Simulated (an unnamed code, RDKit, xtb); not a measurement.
# C2H5FO3S: which of the isomers drawn lies lowest?, part 2 of 2

A sample of isomers of C2H5FO3S is drawn. Aim: find which of them has the lowest free energy at 298.15 K, then its properties. The sample is small against all isomers, and the most stable one of this formula need not be in it.

xtb, the unnamed code and PySCF; isolated molecules.

## 10. c167b at MP2/def2-TZVPP

Input file input.yaml:

```yaml
basis:
  gaussian:
    orbitals: def2-TZVPP
crystal:
  periodic: [false, false, false]
  atoms:
    - {symbol: C, position_ang: [0.508296, 0.968828, 0.193892]}
    - {symbol: C, position_ang: [0.643304, -0.437686, -0.352059]}
    - {symbol: F, position_ang: [0.493691, -0.431708, -1.746664]}
    - {symbol: O, position_ang: [-1.232804, 3.015620, 0.404795]}
    - {symbol: O, position_ang: [-2.127006, 0.623033, 0.067613]}
    - {symbol: O, position_ang: [-0.976109, 1.923010, -1.808194]}
    - {symbol: S, position_ang: [-1.131078, 1.679962, -0.184099]}
    - {symbol: H, position_ang: [-0.772619, 1.037277, -2.194237]}
    - {symbol: H, position_ang: [1.260422, 1.672510, -0.212434]}
    - {symbol: H, position_ang: [0.574231, 0.965920, 1.300529]}
    - {symbol: H, position_ang: [-0.144614, -1.092616, 0.074555]}
    - {symbol: H, position_ang: [1.646686, -0.851972, -0.116736]}
correlation:
  method: mp2
  frozen_orbitals: {H: 0, S: 5, O: 1, C: 1, F: 1}
```

Started as:

```console
$ dft run input.yaml --threads 2 --pin off --max-ram 4350MiB --events-out events.jsonl --progress --plain --runs-dir runs
```

The program printed:

```text
Warning: RAYON_NUM_THREADS=2 ignored (pool sized by the plan → 2); use --threads N
Functional definition: HF
  name "HF"
  exchange = exact_x
  correlation = 0
1843 factors; integrals over basis functions are off by at most 1.1e-3 eV
mean field evaluation 1: about -21770.6451 eV, gradient 6.3e1 eV
mean field evaluation 2: about -21771.1280 eV, gradient 6.4e1 eV
mean field evaluation 4: about -21778.4212 eV, gradient 5.7e0 eV
mean field evaluation 8: about -21778.5402 eV, gradient 4.8e-1 eV
mean field -21778.54093607 eV, -800.3466173753 hartree, gradient 7.7e-6 eV, S^2 0.000000; 0 other end points of the search recorded, 0 dependent functions left out
11 core orbitals not correlated: weight in the atoms' cores, before any rotation towards them, 1.000 or more for the frozen orbitals, at most 0.000 for the correlated occupied ones
reference -21778.54093607 eV, -800.3466173753 hartree; 22, 22 occupied and 265, 265 virtual orbitals, 1843 factors
second order -40.90570910 eV of doubles, -0.00000000 eV of singles
Total energy: -21819.44664517 eV, -801.8498744580 hartree
```

Run time: 12 s. Hardware: 2 threads of Arm Neoverse V1, shared host; peak memory 0.93 GiB.

## 11. c844b at CCSD(T)/def2-SVP

Input file input.yaml:

```yaml
crystal:
  periodic: [false, false, false]
  atoms:
    - {symbol: C, position_ang: [-0.361698, 1.091925, 0.925297]}
    - {symbol: C, position_ang: [-0.332374, 0.191923, -2.330778]}
    - {symbol: F, position_ang: [0.876377, 0.777814, -1.997575]}
    - {symbol: O, position_ang: [-2.878651, 0.332879, 0.433833]}
    - {symbol: O, position_ang: [-0.966366, -1.341209, 0.000113]}
    - {symbol: O, position_ang: [-1.362090, 0.694128, -1.529137]}
    - {symbol: S, position_ang: [-1.504434, 0.029227, 0.035740]}
    - {symbol: H, position_ang: [0.637153, 0.966051, 0.471593]}
    - {symbol: H, position_ang: [-0.722893, 2.131099, 0.828646]}
    - {symbol: H, position_ang: [-0.377031, 0.760673, 1.980342]}
    - {symbol: H, position_ang: [-0.593862, 0.476765, -3.371436]}
    - {symbol: H, position_ang: [-0.230281, -0.908328, -2.209692]}
basis:
  gaussian:
    orbitals: def2-SVP
magnetization:
  spin_polarized: false
correlation:
  method: ccsd_t
  frozen_orbitals: {H: 0, S: 5, O: 1, C: 1, F: 1}
```

Started as:

```console
$ dft run input.yaml --threads 2 --pin off --max-ram 4350MiB --events-out events.jsonl --progress --plain --runs-dir runs
```

The program printed (excerpt; [...] marks lines left out):

```text
Warning: RAYON_NUM_THREADS=2 ignored (pool sized by the plan → 2); use --threads N
[... 2 set-up lines as earlier in the session ...]
[...]
1222 factors; integrals over basis functions are off by at most 1.4e-3 eV
[...]
mean field -21759.52609439 eV, -799.6478348323 hartree, gradient 1.5e-6 eV, S^2 0.000000; 0 other end points of the search recorded, 0 dependent functions left out
11 core orbitals not correlated: weight in the atoms' cores, before any rotation towards them, 1.000 or more for the frozen orbitals, at most 0.000 for the correlated occupied ones
reference -21759.52609439 eV, -799.6478348323 hartree; 22, 22 occupied and 94, 94 virtual orbitals, 1222 factors
second order -31.87708963 eV of doubles, -0.00000000 eV of singles
cycle   1  -31.62306607 eV  change    2.5e-1 eV  update   1.5e-1
[...]
cycle  10  -32.74165947 eV  change   -1.4e-5 eV  update   1.2e-5
perturbative correction -0.98612500 eV, -0.0362394254 hartree
Total energy: -21793.25387886 eV, -800.8873080501 hartree
```

It took 38 s on 2 threads of Arm Neoverse V1, shared host; peak memory 0.89 GiB.

## 12. Free energies and the winner

Energies in kcal/mol from c167b; G adds the thermal terms to the CCSD(T)/def2-SVP + MP2/def2-TZVPP - MP2/def2-SVP energy. The columns left of the relaxed level are at the tight-binding geometries.

```
label               SMILES     spin  GFN2-xTB  HF/STO-3G  r2SCAN-D4/def2-SVP  PBE-D3(BJ)/def2-SVP  HF/def2-SVP  MP2/def2-SVP  CCSD(T)/def2-SVP + MP2/def2-TZVPP - MP2/def2-SVP    G  share at equilibrium     T1
c167b        O=S(=O)(O)CCF  singlet       0.0        0.0                 0.0                  0.0          0.0           0.0                                               0.0  0.0                98.9 %  0.016
c554a  C[C@H](F)S(=O)(=O)O  singlet       2.7       -2.2                 2.5                  2.2          5.6           3.5                                               3.6  2.7                 1.0 %  0.016
c844b        CS(=O)(=O)OCF  singlet      -1.6      -11.9                 1.1                  1.8          1.7           3.0                                               4.3  3.8                 0.2 %  0.016
```

Lowest found: c167b, `O=S(=O)(O)CCF`, a singlet. Bond lengths: C1–C2 1.515 Å, C2–F3 1.403 Å, C1–S7 1.827 Å, O4–S7 1.463 Å, O5–S7 1.474 Å, O6–S7 1.649 Å, O6–H8 0.987 Å, C1–H9 1.107 Å, C1–H10 1.109 Å, C2–H11 1.110 Å, C2–H12 1.111 Å. Some angles: C1–C2–F3 110.2°, C2–C1–S7 111.5°, C1–S7–O4 109.5°, C1–S7–O5 107.0°, C1–S7–O6 100.2°, O4–S7–O5 122.6°, O4–S7–O6 105.6°, O5–S7–O6 109.7°, C1–C2–H11 110.3°, C1–C2–H12 110.5°.

```xyz
12

C     0.5083    0.9688    0.1939
C     0.6433   -0.4377   -0.3521
F     0.4937   -0.4317   -1.7467
O    -1.2328    3.0156    0.4048
O    -2.1270    0.6230    0.0676
O    -0.9761    1.9230   -1.8082
S    -1.1311    1.6800   -0.1841
H    -0.7726    1.0373   -2.1942
H     1.2604    1.6725   -0.2124
H     0.5742    0.9659    1.3005
H    -0.1446   -1.0926    0.0746
H     1.6467   -0.8520   -0.1167
```

## 13. Outcome

What follows sums up all 2 parts.

| quantity | value |
| --- | --- |
| lowest structure found | O=S(=O)(O)CCF, singlet |
| next finalist | C[C@H](F)S(=O)(=O)O, singlet, 2.7 kcal/mol higher in G |
| share at equilibrium, among the finalists | 98.9 % |
| funnel | 12 starts, 12 minima at GFN2-xTB, 10 screening runs, 4 relaxed, 3 ranked |

**Reading.** `O=S(=O)(O)CCF` comes out lowest. The margin, 2.7 kcal/mol, is modest. r2SCAN-D4/def2-SVP, PBE-D3(BJ)/def2-SVP, HF/def2-SVP and MP2/def2-SVP already put its bonding pattern lowest among the structures in one piece; GFN2-xTB and HF/STO-3G favour the singlet CS(=O)(=O)OCF. One minimum inside the window was never screened. The search is not exhaustive (a finite list of starts, one conformer a finalist), so a lower isomer can't be ruled out. Only 5 drawn patterns were tried, so whole families of isomers are missing, and the result ranks this sample alone.
